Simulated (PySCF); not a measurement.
# C2H9B2N (SMILES BN(B)CC): levels of theory compared

We compute a comparison of 6 runs (HF/STO-3G, HF/3-21G, HF/def2-SVP, B3LYP/6-31G*, B3LYP/def2-TZVP) of C2H9B2N. 

The calculation is run with PySCF 2.14.0.

### Step 1. The structure to begin with

C2H9B2N has 14 atoms, charge 0, and is taken as a singlet. SMILES: `BN(B)CC`. The coordinates come from a PBE0-D4/def2-TZVP relaxation. This is one conformer, not always the lowest.

Bond lengths: B1–N2 1.418 Å, N2–B3 1.418 Å, N2–C4 1.468 Å, C4–C5 1.515 Å, B1–H6 1.199 Å, B1–H7 1.193 Å, B3–H8 1.199 Å, B3–H9 1.193 Å, C4–H10 1.092 Å, C4–H11 1.092 Å, C5–H12 1.093 Å, C5–H13 1.092 Å, C5–H14 1.093 Å. Some angles: B1–N2–B3 121.0°, B1–N2–C4 119.5°, B3–N2–C4 119.5°, N2–C4–C5 111.8°, N2–B1–H6 119.1°, N2–B1–H7 119.2°, N2–B3–H8 119.1°, N2–B3–H9 119.2°, N2–C4–H10 108.6°, N2–C4–H11 108.6°.

### Step 2. Energy and gradient at HF/STO-3G (run 1)

Contents of calc.py:

```python
# BN(B)CC
from pyscf import gto

system = gto.Mole()
system.atom = '''
B     -0.931800    -0.269900     1.553000
N     -0.222400    -0.584500     0.365700
B      0.694900    -1.665500     0.326800
C     -0.418700     0.240600    -0.832500
C      0.542400     1.410600    -0.872800
H     -1.702400     0.648100     1.545700
H     -0.749400    -0.927300     2.531500
H      1.272300    -1.903700    -0.696300
H      0.869400    -2.316400     1.311000
H     -0.281700    -0.388800    -1.714700
H     -1.449800     0.600900    -0.842100
H      1.577600     1.060200    -0.875700
H      0.382200     2.012400    -1.770300
H      0.404500     2.054100    -0.000100
'''
system.verbose = 3
system.basis = 'sto-3g'
system.max_memory = 1860
system.build()

calc0 = system.RHF()
calc0.conv_tol = 1e-10
calc0.kernel()
if not calc0.converged:
    calc0 = calc0.newton().run(calc0.mo_coeff, calc0.mo_occ)

e_tot = calc0.e_tot
print('E(%s) = %.9f' % ('HF', e_tot))
grad = calc0.nuc_grad_method().kernel()
dip = calc0.dip_moment()
pop, q = calc0.mulliken_pop()
```

Command:

```bash
$ OMP_NUM_THREADS=1 python calc.py
```

The program printed:

```text
converged SCF energy = -182.612680467223
[... 9 lines left out ...]
Dipole moment(X, Y, Z, Debye): -0.12659,  0.77091, -1.04175
[... 49 lines left out ...]
charge of   13H =      0.06230
```

Run time: 4.5 s. Hardware: 1 thread of Intel Xeon at 2.70GHz, shared host; peak memory 0.12 GiB.

### Step 3. Energy and gradient at HF/3-21G (run 2)

Contents of calc.py:

```python
from pyscf import gto

system = gto.M(
    atom='''
B       -0.931800      -0.269900       1.553000
N       -0.222400      -0.584500       0.365700
B        0.694900      -1.665500       0.326800
C       -0.418700       0.240600      -0.832500
C        0.542400       1.410600      -0.872800
H       -1.702400       0.648100       1.545700
H       -0.749400      -0.927300       2.531500
H        1.272300      -1.903700      -0.696300
H        0.869400      -2.316400       1.311000
H       -0.281700      -0.388800      -1.714700
H       -1.449800       0.600900      -0.842100
H        1.577600       1.060200      -0.875700
H        0.382200       2.012400      -1.770300
H        0.404500       2.054100      -0.000100
''',
    verbose=3,
    spin=0,
    basis='3-21g',
    charge=0,
    max_memory=1860,
)

calc0 = system.RHF()
calc0.conv_tol = 1e-10
calc0.kernel()
if not calc0.converged:
    calc0 = calc0.newton().run(calc0.mo_coeff, calc0.mo_occ)

e_final = calc0.e_tot
print(f'total energy: {e_final:.8f} hartree')
grad = calc0.nuc_grad_method().kernel()
calc0.analyze()
```

Command:

```bash
$ OMP_NUM_THREADS=1 python calc.py
```

The program printed:

```text
converged SCF energy = -183.817868852096
[... 17 lines left out ...]
MO #8   energy= -0.85312697257308  occ= 2
[... 10 lines left out ...]
MO #19  energy= -0.423409059554055 occ= 2
[... 10 lines left out ...]
MO #30  energy= 0.395013116116218  occ= 0
[... 10 lines left out ...]
MO #41  energy= 0.919001279177258  occ= 0
[... 10 lines left out ...]
MO #52  energy= 1.38081779914569   occ= 0
[... 10 lines left out ...]
MO #63  energy= 2.91403828475805   occ= 0
[... 15 lines left out ...]
Dipole moment(X, Y, Z, Debye): -0.16384,  0.92429, -1.26441
```

Run time: 5.7 s. Hardware: 1 thread of Intel Xeon at 2.70GHz, shared host; peak memory 0.14 GiB.

Runs 3 to 4 aren't shown in full; the table further down has their settings and results.

### Step 4. Energy and gradient at B3LYP/6-31G(d) (Cartesian functions) (run 5)

Contents of input.py:

```python
# BN(B)CC
import pyscf.grad
from pyscf import gto, dft

mol = gto.M(
    atom='''
B     -0.931800    -0.269900     1.553000
N     -0.222400    -0.584500     0.365700
B      0.694900    -1.665500     0.326800
C     -0.418700     0.240600    -0.832500
C      0.542400     1.410600    -0.872800
H     -1.702400     0.648100     1.545700
H     -0.749400    -0.927300     2.531500
H      1.272300    -1.903700    -0.696300
H      0.869400    -2.316400     1.311000
H     -0.281700    -0.388800    -1.714700
H     -1.449800     0.600900    -0.842100
H      1.577600     1.060200    -0.875700
H      0.382200     2.012400    -1.770300
H      0.404500     2.054100    -0.000100
''',
    max_memory=1860,
    spin=0,
    verbose=3,
    basis='6-31g*',
    cart=True,
)

ks = dft.RKS(mol, xc='b3lyp')
ks.grids.level = 5
ks.conv_tol = 1e-10
ks.kernel()
if not ks.converged:
    ks = ks.newton().run(ks.mo_coeff, ks.mo_occ)

energy = ks.e_tot
print(f'total energy: {energy:.8f} hartree')
grad = ks.Gradients().kernel()
dip = ks.dip_moment()
pop, q = ks.mulliken_pop()
```

Command:

```bash
$ OMP_NUM_THREADS=1 python input.py
```

The program printed:

```text
converged SCF energy = -186.135616283341
total energy: -186.13561628 hartree
[... 8 lines left out ...]
Dipole moment(X, Y, Z, Debye): -0.14119,  0.95759, -1.27166
[... 108 lines left out ...]
charge of   13H =      0.15711
```

Wall time 66 s (1 thread of Intel Xeon at 2.70GHz, shared host); peak memory 0.96 GiB.

### Step 5. Energy and gradient at B3LYP/def2-TZVP (run 6)

Contents of run.py:

```python
from pyscf import gto, dft

system = gto.M(
    atom='''
B     -1.760847    -0.510037     2.934745
N     -0.420275    -1.104545     0.691073
B      1.313171    -3.147339     0.617562
C     -0.791228     0.454668    -1.573197
C      1.024987     2.665648    -1.649353
H     -3.217070     1.224732     2.920950
H     -1.416161    -1.752343     4.783842
H      2.404299    -3.597472    -1.315816
H      1.642928    -4.377362     2.477431
H     -0.532336    -0.734726    -3.240313
H     -2.739725     1.135536    -1.591338
H      2.981232     2.003488    -1.654833
H      0.722253     3.802885    -3.345382
H      0.764394     3.881686    -0.000189
''',
    verbose=3,
    max_memory=1860,
    spin=0,
    unit='bohr',
    basis='def2-tzvp',
)

calc0 = dft.RKS(system, xc='b3lyp')
calc0.grids.level = 5
calc0.conv_tol = 1e-10
calc0.kernel()
if not calc0.converged:
    calc0 = calc0.newton().run(calc0.mo_coeff, calc0.mo_occ)

e_final = calc0.e_tot
print('E(%s) = %.9f' % ('B3LYP', e_final))
grad = calc0.nuc_grad_method().kernel()
calc0.analyze()
```

Command:

```bash
$ OMP_NUM_THREADS=1 python run.py
```

The program printed:

```text
converged SCF energy = -186.205127528664
[... 43 lines left out ...]
MO #34  energy= 0.17756535698932   occ= 0
[... 34 lines left out ...]
MO #69  energy= 0.728146237385332  occ= 0
[... 34 lines left out ...]
MO #104 energy= 1.62100580493308   occ= 0
[... 34 lines left out ...]
MO #139 energy= 2.42327330521381   occ= 0
[... 34 lines left out ...]
MO #174 energy= 3.42420676003672   occ= 0
[... 34 lines left out ...]
MO #209 energy= 32.4693887066233   occ= 0
[... 15 lines left out ...]
Dipole moment(X, Y, Z, Debye): -0.14833,  0.96051, -1.28453
```

It took 8.5 min on 1 thread of Intel Xeon at 2.70GHz, shared host; peak memory 1.8 GiB.

### Step 6. Overview of the runs

```csv
run,level,integration grid,Cartesian functions,energy (Eh),dipole moment (D),HOMO energy (eV),LUMO energy (eV),wall time
1,HF/STO-3G,–,no,-182.612680,1.30,-9.91,6.72,4.5 s
2,HF/3-21G,–,no,-183.817869,1.57,-11.52,2.88,5.7 s
3,HF/def2-SVP,–,no,-184.708066,1.45,-11.60,2.64,33 s
4,B3LYP/6-31G* (spherical functions),5,no,-186.132194,1.60,-8.25,-1.05,66 s
5,B3LYP/6-31G* (Cartesian functions),5,yes,-186.135616,1.60,-8.24,-1.05,66 s
6,B3LYP/def2-TZVP,5,no,-186.205128,1.61,-8.46,-1.44,8.5 min
```

### Step 7. Results

| quantity | value |
| --- | --- |
| run 6: total energy | -186.20513 Eh |
| run 6: dipole moment | 1.61 D |
| run 6: HOMO energy | -8.46 eV |
| run 6: LUMO energy | -1.44 eV |
| run 6: HOMO–LUMO gap | 7.01 eV |
| run 6: largest force on an atom | 0.328 eV/Å |

The dipole moment (its size) runs from 1.30 D (HF/STO-3G) to 1.61 D (B3LYP/def2-TZVP). The two ends differ in method and basis. The HOMO–LUMO gap runs from 7.01 eV (B3LYP/def2-TZVP) to 16.64 eV (HF/STO-3G). In run 1 the basis is minimal, so the values are rough. All runs together took 11 min, the longest 8.5 min.
